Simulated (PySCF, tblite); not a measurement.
**C₄H₁₃FGeSi₂: geometry, infrared bands and NMR shifts**

Aim: predict the infrared bands and NMR shifts of C₄H₁₃FGeSi₂ (`C=C[CH2][GeH2][Si@H](C)[SiH2]F`).

Computed with tblite 0.8.0 and PySCF 2.14.0, with density-fitted response routines of our own, on a single molecule in the gas phase. Atoms are numbered from 0 throughout.

## Step 1: Starting geometry

21 atoms, charge 0, multiplicity 1; geometry from: force field or distance geometry start.

Bonds of the start (Å): C0–C1 1.35, C1–C2 1.48, C2–Ge3 1.95, Ge3–Si4 2.33, Si4–C5 1.87, Si4–Si6 2.23, Si6–F7 1.68, C0–H8 1.08, C0–H9 1.08, C1–H10 1.09, C2–H11 1.10, C2–H12 1.12, Ge3–H13 1.56, Ge3–H14 1.54, Si4–H15 1.47, C5–H16 1.11, C5–H17 1.11, C5–H18 1.10, Si6–H19 1.48, Si6–H20 1.47.

## Step 2: Geometry optimisation with GFN2-xTB

The job: settings as JSON, then the geometry in Å.

```
{"job": {"kind": "relax", "xc": "GFN2-xTB", "basis": "xTB"}, "charge": 0, "multiplicity": 1}
C      3.197800     0.453000     0.236000
C      2.088700     1.218700     0.323800
C      1.260300     1.534600    -0.861400
Ge     0.303800    -0.040200    -1.499700
Si    -0.897400    -0.954700     0.270900
C     -2.042700    -2.280400    -0.385100
Si    -2.093000     0.666300     1.224700
F     -3.136000     1.339300     0.095800
H      3.503300     0.037200    -0.716400
H      3.780400     0.246000     1.124000
H      1.815000     1.625700     1.297500
H      1.879800     1.941100    -1.680500
H      0.492900     2.306100    -0.576200
H      1.323400    -1.095600    -2.019000
H     -0.673300     0.362400    -2.625000
H      0.029400    -1.527200     1.259700
H     -2.616900    -2.706500     0.462600
H     -1.439700    -3.083800    -0.865900
H     -2.734100    -1.835100    -1.119100
H     -2.864100     0.100600     2.348900
H     -1.186600     1.709400     1.734900
```

The run is started by

```bash
$ OMP_NUM_THREADS=1 python probes_run.py task.json out
```

The driver reads the jobs from task.json and runs them one after another.

Output:

```text
step      E/eV     max force
  0    -688.53744    1.851
  1    -688.68320    1.471
  2    -688.74734    0.618
  3    -688.77865    0.616
  4    -688.85079    0.543
  5    -688.88243    0.491
  6    -688.92635    0.438
  7    -688.94816    0.414
  8    -688.96779    0.319
  9    -688.97617    0.214
 10    -688.98061    0.140
 11    -688.98377    0.143
 12    -688.98758    0.198
 13    -688.99173    0.170
 14    -688.99514    0.136
 15    -688.99725    0.121
 16    -688.99875    0.098
 17    -689.00020    0.098
 18    -689.00157    0.099
 19    -689.00255    0.075
 20    -689.00325    0.071
 21    -689.00394    0.076
 22    -689.00473    0.094
 23    -689.00547    0.069
 24    -689.00608    0.055
 25    -689.00668    0.053
 26    -689.00744    0.092
 27    -689.00839    0.116
 28    -689.00940    0.094
 29    -689.01028    0.067
 30    -689.01107    0.067
 31    -689.01203    0.108
 32    -689.01343    0.151
 33    -689.01534    0.159
 34    -689.01734    0.121
 35    -689.01888    0.072
 36    -689.01993    0.075
 37    -689.02074    0.073
 38    -689.02165    0.080
 39    -689.02268    0.076
 40    -689.02359    0.063
 41    -689.02427    0.055
 42    -689.02487    0.059
 43    -689.02561    0.085
 44    -689.02661    0.103
 45    -689.02785    0.100
 46    -689.02922    0.086
 47    -689.03064    0.085
 48    -689.03209    0.118
 49    -689.03290    0.149
 50    -689.03462    0.119
 51    -689.03563    0.074
 52    -689.03653    0.056
 53    -689.03741    0.075
 54    -689.03847    0.080
 55    -689.03940    0.088
 56    -689.04028    0.072
 57    -689.04106    0.088
 58    -689.04212    0.111
 59    -689.04312    0.090
 60    -689.04385    0.057
 61    -689.04436    0.048
 62    -689.04484    0.056
 63    -689.04530    0.057
 64    -689.04569    0.054
 65    -689.04603    0.045
 66    -689.04641    0.048
 67    -689.04677    0.058
 68    -689.04719    0.048
 69    -689.04746    0.036
 70    -689.04763    0.039
 71    -689.04779    0.033
 72    -689.04800    0.037
 73    -689.04824    0.042
 74    -689.04843    0.028
 75    -689.04855    0.026
 76    -689.04864    0.025
 77    -689.04873    0.028
 78    -689.04883    0.026
 79    -689.04893    0.022
 80    -689.04903    0.023
 81    -689.04912    0.022
 82    -689.04923    0.029
 83    -689.04935    0.030
 84    -689.04947    0.025
 85    -689.04958    0.030
 86    -689.04970    0.030
 87    -689.04982    0.040
 88    -689.04996    0.032
 89    -689.05010    0.025
 90    -689.05021    0.023
 91    -689.05031    0.022
 92    -689.05039    0.022
 93    -689.05046    0.021
 94    -689.05055    0.023
 95    -689.05063    0.023
 96    -689.05072    0.021
 97    -689.05081    0.022
 98    -689.05088    0.020
 99    -689.05093    0.016
100    -689.05097    0.016
101    -689.05102    0.020
102    -689.05109    0.030
103    -689.05121    0.031
104    -689.05133    0.027
105    -689.05140    0.014
106    -689.05144    0.012
107    -689.05146    0.013
108    -689.05150    0.015
109    -689.05156    0.022
110    -689.05162    0.023
111    -689.05169    0.026
112    -689.05177    0.034
113    -689.05192    0.037
114    -689.05212    0.052
115    -689.05231    0.047
116    -689.05243    0.026
117    -689.05250    0.021
118    -689.05257    0.027
119    -689.05267    0.036
120    -689.05283    0.037
121    -689.05292    0.020
122    -689.05298    0.023
123    -689.05303    0.030
124    -689.05310    0.032
125    -689.05319    0.027
126    -689.05331    0.026
127    -689.05342    0.026
128    -689.05355    0.028
129    -689.05370    0.031
130    -689.05391    0.033
131    -689.05414    0.046
132    -689.05427    0.039
133    -689.05454    0.039
134    -689.05474    0.034
135    -689.05504    0.035
136    -689.05526    0.036
137    -689.05563    0.052
138    -689.05600    0.075
139    -689.05657    0.084
140    -689.05714    0.087
141    -689.05761    0.052
142    -689.05784    0.076
143    -689.05815    0.040
144    -689.05837    0.026
145    -689.05870    0.032
146    -689.05895    0.042
147    -689.05915    0.036
148    -689.05931    0.023
149    -689.05939    0.025
150    -689.05948    0.027
151    -689.05961    0.028
152    -689.05974    0.033
153    -689.05983    0.026
154    -689.05994    0.026
155    -689.06004    0.021
156    -689.06020    0.029
157    -689.06038    0.054
158    -689.06061    0.058
159    -689.06082    0.058
160    -689.06105    0.027
161    -689.06125    0.031
162    -689.06148    0.051
163    -689.06173    0.058
164    -689.06196    0.048
165    -689.06222    0.038
166    -689.06251    0.031
167    -689.06293    0.069
168    -689.06333    0.057
169    -689.06400    0.053
170    -689.06437    0.063
171    -689.06457    0.144
172    -689.06519    0.076
173    -689.06552    0.038
174    -689.06600    0.028
175    -689.06637    0.040
176    -689.06666    0.040
177    -689.06690    0.032
178    -689.06717    0.037
179    -689.06741    0.029
180    -689.06765    0.027
181    -689.06780    0.026
182    -689.06804    0.036
183    -689.06837    0.044
184    -689.06888    0.061
185    -689.06950    0.060
186    -689.07006    0.060
187    -689.07028    0.073
188    -689.07070    0.061
189    -689.07097    0.048
190    -689.07146    0.027
191    -689.07158    0.024
192    -689.07173    0.023
193    -689.07192    0.020
194    -689.07209    0.024
195    -689.07224    0.027
196    -689.07236    0.030
197    -689.07250    0.040
198    -689.07268    0.046
199    -689.07296    0.049
200    -689.07333    0.060
201    -689.07376    0.055
202    -689.07416    0.049
203    -689.07447    0.043
204    -689.07471    0.045
205    -689.07489    0.039
206    -689.07502    0.032
207    -689.07513    0.032
208    -689.07522    0.022
209    -689.07530    0.019
210    -689.07538    0.022
211    -689.07548    0.033
212    -689.07559    0.032
213    -689.07570    0.021
214    -689.07578    0.020
215    -689.07583    0.019
216    -689.07588    0.025
217    -689.07595    0.021
218    -689.07602    0.019
219    -689.07609    0.018
220    -689.07614    0.017
221    -689.07619    0.017
222    -689.07625    0.017
223    -689.07632    0.018
224    -689.07641    0.023
225    -689.07653    0.030
226    -689.07666    0.032
227    -689.07680    0.031
228    -689.07693    0.037
229    -689.07701    0.022
230    -689.07709    0.029
231    -689.07716    0.021
232    -689.07725    0.016
233    -689.07731    0.015
234    -689.07739    0.016
235    -689.07745    0.016
236    -689.07750    0.014
237    -689.07755    0.026
238    -689.07759    0.016
239    -689.07762    0.012
240    -689.07764    0.014
241    -689.07766    0.009
```

Relaxation path: (not every step is listed)

```
step  energy from step 0 (eV)  largest force (eV/Å)
   0                   0.0000                1.8509
   1                  -0.1458                1.4707
   2                  -0.2099                0.6183
   3                  -0.2412                0.6162
   4                  -0.3134                0.5432
   5                  -0.3450                0.4905
   6                  -0.3889                0.4382
   7                  -0.4107                0.4144
   8                  -0.4304                0.3188
  30                  -0.4736                0.0672
  52                  -0.4991                0.0560
  74                  -0.5110                0.0284
  96                  -0.5133                0.0208
 118                  -0.5151                0.0272
 140                  -0.5197                0.0867
 162                  -0.5240                0.0508
 184                  -0.5314                0.0615
 206                  -0.5376                0.0325
 228                  -0.5395                0.0369
 236                  -0.5401                0.0144
 237                  -0.5401                0.0265
 238                  -0.5402                0.0157
 239                  -0.5402                0.0116
 240                  -0.5402                0.0136
 241                  -0.5402                0.0092
```

Close pairs (by a distance rule), those that changed most:

```
   bond  before (Å)  after (Å)  change (Å)
Si4–Si6       2.229      2.320      +0.091
 Si6–F7       1.678      1.619      -0.059
 C2–Ge3       1.950      1.996      +0.046
Ge3–Si4       2.327      2.370      +0.043
Ge3–H13       1.557      1.517      -0.039
 Si4–C5       1.871      1.906      +0.035
 C2–H12       1.125      1.091      -0.034
  C0–C1       1.351      1.322      -0.029
```

The end geometry stands in the next job.

## Step 3: Harmonic vibrations with GFN2-xTB

The job: settings as JSON, then the geometry in Å.

```
{"job": {"kind": "ir", "xc": "GFN2-xTB", "basis": "xTB"}, "charge": 0, "multiplicity": 1}
C      3.339935     1.106925     0.269418
C      2.026149     1.223414     0.185598
C      1.268313     1.374363    -1.080784
Ge     0.308318    -0.320991    -1.515878
Si    -0.989711    -1.145549     0.287110
C     -2.332477    -2.310990    -0.399012
Si    -1.937077     0.564401     1.536339
F     -1.598185     1.926652     0.730477
H      3.965496     1.141549    -0.607873
H      3.845050     0.981328     1.212001
H      1.420847     1.189087     1.085242
H      1.936051     1.635804    -1.902032
H      0.524506     2.165543    -0.977029
H      1.367666    -1.291037    -2.004833
H     -0.477020    -0.054331    -2.789186
H     -0.105968    -1.960879     1.146137
H     -2.933643    -2.743341     0.395525
H     -1.883990    -3.129140    -0.955765
H     -3.002922    -1.785282    -1.074294
H     -3.392923     0.617685     1.639462
H     -1.357335     0.831731     2.850002
```

Output:

```text
mode    cm-1     km/mol
  1       3.9      0.53
  2      20.5      1.64
  3      33.9      0.03
  4      63.9      1.30
  5      74.9      1.13
  6      96.1      1.21
  7     123.6      0.50
  8     131.1      1.75
  9     138.8      3.02
 10     176.7     11.67
 11     216.9      0.63
 12     306.1     12.09
 13     330.2     12.77
 14     389.6     37.24
 15     399.8      3.33
 16     454.1      1.84
 17     519.2     13.97
 18     556.4    195.16
 19     583.0    145.83
 20     591.2    207.26
 21     604.9    129.39
 22     634.0     31.30
 23     698.6     64.32
 24     709.3    314.71
 25     735.7     28.39
 26     781.5    348.53
 27     791.0    170.69
 28     796.9    164.81
 29     810.3     35.82
 30     821.9     64.26
 31     863.8    225.93
 32     878.6     19.39
 33     950.4     14.37
 34    1013.4     10.17
 35    1046.0     15.68
 36    1160.9     33.69
 37    1183.7      4.27
 38    1296.1      3.09
 39    1363.6      7.00
 40    1410.6      7.44
 41    1447.7      1.83
 42    1479.9      0.36
 43    1484.0      1.26
 44    1707.5     25.86
 45    1830.7    406.99
 46    1906.5    548.51
 47    2120.1    327.47
 48    2256.6    417.98
 49    2278.0    171.15
 50    2960.6     27.73
 51    2970.5     22.17
 52    3018.7     66.22
 53    3023.9     21.53
 54    3031.6     19.80
 55    3034.7     15.90
 56    3094.6     26.36
 57    3121.2     50.11
```

The strongest bands and the atoms that carry them (share of the mass-weighted mode):

```
cm⁻¹  km/mol                                   atoms
 591   207.3  H19 28 %, H13 25 %, H20 18 %, H15 15 %
 709   314.7                      H20 31 %, H19 29 %
 782   348.5             H19 24 %, H20 24 %, F7 16 %
 864   225.9                      H14 48 %, H13 46 %
1831   407.0                      H14 60 %, H13 38 %
1906   548.5                      H13 60 %, H14 38 %
2120   327.5                                H15 96 %
2257   418.0                      H20 50 %, H19 45 %
```

## Step 4: Shielding tensors: PBE0/pcSseg-1

Same as in step 3 but for these lines:

```diff
@@ -1,2 +1,2 @@
-{"job": {"kind": "ir", "xc": "GFN2-xTB", "basis": "xTB"}, "charge": 0, "multiplicity": 1}
+{"job": {"kind": "nmr", "xc": "PBE0", "basis": "pcSseg-1"}, "charge": 0, "multiplicity": 1}
 C      3.339935     1.106925     0.269418
```

Method: GIAO PBE0/pcSseg-1 NMR shielding, non-relativistic, gas phase.

Output:

```text
coarse grid: 78400 points
cycle   1  E = -2914.9205700579  dE = -2.222e-01  |g| = 1.067e+00  |ddm| = 4.125e+00
cycle   2  E = -2914.8207834985  dE =  9.979e-02  |g| = 1.283e+00  |ddm| = 1.544e+00
cycle   3  E = -2915.0475114513  dE = -2.267e-01  |g| = 1.636e-01  |ddm| = 1.039e+00
cycle   4  E = -2915.0509799368  dE = -3.468e-03  |g| = 5.825e-02  |ddm| = 1.423e-01
cycle   5  E = -2915.0514174587  dE = -4.375e-04  |g| = 8.013e-03  |ddm| = 4.623e-02
cycle   6  E = -2915.0514335703  dE = -1.611e-05  |g| = 1.900e-03  |ddm| = 1.317e-02
cycle   7  E = -2915.0514346320  dE = -1.062e-06  |g| = 6.314e-04  |ddm| = 3.283e-03
final grid: 163168 points
cycle   8  E = -2915.0514701069  dE = -3.274e-08  |g| = 9.448e-04  |ddm| = 3.102e-03
cycle   9  E = -2915.0514697533  dE =  3.536e-07  |g| = 1.506e-03  |ddm| = 2.010e-03
cycle  10  E = -2915.0514703322  dE = -5.788e-07  |g| = 1.430e-04  |ddm| = 1.232e-03
cycle  11  E = -2915.0514703378  dE = -5.617e-09  |g| = 1.217e-05  |ddm| = 1.444e-04
cycle  12  E = -2915.0514703378  dE = -3.365e-11  |g| = 6.362e-06  |ddm| = 1.628e-05
converged SCF energy = -2915.0514703378

GIAO shielding tensors (ppm)
atom      isotropic    diamagn.    paramagn.     s11        s22        s33       span
  0 C       68.403     252.393    -183.990    -43.154     91.834    156.529    199.683
  1 C       40.742     257.854    -217.112    -83.623     47.504    158.345    241.968
  2 C      161.970     252.049     -90.079    145.872    158.743    181.295     35.423
  3 Ge    1553.754    2759.145   -1205.391   1477.040   1507.255   1676.968    199.928
  4 Si     428.042     883.102    -455.060    394.540    425.117    464.468     69.928
  5 C      195.834     251.268     -55.434    190.102    196.951    200.449     10.347
  6 Si     331.245     878.622    -547.377    239.481    320.451    433.803    194.322
  7 F      429.769     474.776     -45.007    366.758    455.483    467.066    100.307
  8 H       26.405      30.668      -4.263     22.676     25.317     31.221      8.545
  9 H       26.609      30.158      -3.549     23.210     25.251     31.364      8.154
 10 H       25.505      34.872      -9.366     22.434     23.903     30.179      7.744
 11 H       29.668      32.260      -2.593     25.204     27.601     36.197     10.993
 12 H       29.410      32.021      -2.611     25.603     27.747     34.879      9.276
 13 H       27.853      31.832      -3.979     21.213     23.156     39.190     17.977
 14 H       27.628      31.582      -3.953     21.038     22.707     39.139     18.100
 15 H       27.571      31.330      -3.759     23.962     26.039     32.712      8.749
 16 H       31.410      28.417       2.993     25.932     28.234     40.064     14.132
 17 H       31.350      29.708       1.642     25.789     29.277     38.983     13.194
 18 H       31.433      30.372       1.061     26.534     29.385     38.380     11.846
 19 H       25.918      28.413      -2.494     22.225     24.796     30.734      8.509
 20 H       25.853      29.054      -3.201     22.577     24.369     30.612      8.035
```

Run time: 1.8 min. Hardware: 1 thread of Arm Neoverse N1, shared host; peak memory 1.1 GiB.

Shifts follow as δ = σ(reference) − σ, with reference shieldings (ppm) from runs at the same level and on the same kind of geometry: ¹H TMS 31.72, ¹³C TMS 186.9, ²⁹Si TMS 349.2, ¹⁹F CFCl3 170.9, ⁷³Ge GeMe4 1331. The references are single molecules in the gas phase, so shifts against H2O, NH3, PH3, H3PO4 or CFCl3 are not on the usual liquid scales and can be off by tens of ppm. Atoms listed in one row are averaged.

```
        atoms                                  environment  σ (ppm)  δ (ppm)
           C1                                    alkene CH     40.7    146.2
           C0                         terminal =CH2 carbon     68.4    118.5
           C2                 allylic sp3 CH2 bonded to Ge    162.0     25.0
           C5                   methyl carbon bonded to Si    195.8     -8.9
          H10                     hydrogen on an alkene CH    25.51     6.21
          H20        hydrogen on a silicon bonded to F, Si    25.85     5.86
          H19        hydrogen on a silicon bonded to F, Si    25.92     5.80
           H8           hydrogen on a terminal =CH2 carbon    26.40     5.31
           H9           hydrogen on a terminal =CH2 carbon    26.61     5.11
          H15    hydrogen on a silicon bonded to C, Ge, Si    27.57     4.15
          H14      hydrogen on a germanium bonded to C, Si    27.63     4.09
          H13      hydrogen on a germanium bonded to C, Si    27.85     3.86
          H12  hydrogen on an allylic sp3 CH2 bonded to Ge    29.41     2.31
          H11  hydrogen on an allylic sp3 CH2 bonded to Ge    29.67     2.05
H16, H17, H18     hydrogen on a methyl carbon bonded to Si    31.40     0.32
          Ge3               germanium bonded to C, Si, 2 H     1554     -223
          Si6                 silicon bonded to F, Si, 2 H    331.2     17.9
          Si4               silicon bonded to C, Ge, Si, H    428.0    -78.9
           F7                        fluorine bonded to Si    429.8   -258.8
```

The run also stored atomic charges by several schemes (e):

```
atoms  Mulliken    IAO  Hirshfeld  ESP fit
   C0     -0.14  -0.34      -0.12    -0.57
   C1     -0.26  -0.12      -0.04     0.01
   C2     -0.41  -0.48      -0.14    -0.30
  Ge3      0.06   0.36       0.24     0.13
  Si4      0.18   0.30       0.19     0.34
   C5     -0.60  -0.68      -0.21    -0.62
  Si6      0.73   0.81       0.33     0.47
   F7     -0.44  -0.55      -0.21    -0.30
```

Mayer bond orders: C0–C1 1.97, C1–C2 1.04, C2–Ge3 0.93, Ge3–Si4 0.89, Si4–C5 0.96, Si4–Si6 0.88, Si6–F7 0.87.

## Step 5: Summary of results

| quantity | value |
| --- | --- |
| strongest single infrared mode (GFN2-xTB) | 1906 cm⁻¹, 549 km/mol |
| zero-point energy (GFN2-xTB) | 92.2 kcal/mol |
| ¹³C shifts against TMS (PBE0/pcSseg-1) | 146.2, 118.5, 25.0, -8.9 ppm |
| ¹H shifts against TMS (PBE0/pcSseg-1, means over atoms taken as alike) | 6.21, 5.86, 5.80, 5.31, 5.11, 4.15, 4.09, 3.86, 2.31, 2.05, 0.32 ppm |
| ⁷³Ge shifts against GeMe4 (PBE0/pcSseg-1) | -223 ppm |
| ²⁹Si shifts against TMS (PBE0/pcSseg-1) | 17.9, -78.9 ppm |
| ¹⁹F shifts against CFCl3 (PBE0/pcSseg-1) | -258.8 ppm |

What this shows: The optimisation took 241 steps and gained 0.540 eV; among the close pairs (by a distance rule), Si4–Si6 changed most, from 2.229 to 2.320 Å. No mode is imaginary among the 57: a minimum at this level. The strongest single mode, at 1906 cm⁻¹, moves mainly H13 and H14. Unscaled tight-binding wavenumbers are off by several per cent, some by more. Its intensities can rank the bands wrongly. The most deshielded carbon is C1 (alkene CH), at 146.2 ppm: as expected for a trigonal carbon in a double bond. The most deshielded hydrogen is H10 (hydrogen on an alkene CH), at 6.21 ppm: attached to an sp2 carbon and in the plane of the double bond. At PBE0/pcSseg-1: The widest tensor belongs to C1: span 242 ppm, with a paramagnetic part of -217 ppm. Spin-orbit coupling is left out, which matters for shieldings and couplings at and beside the heavy atoms.
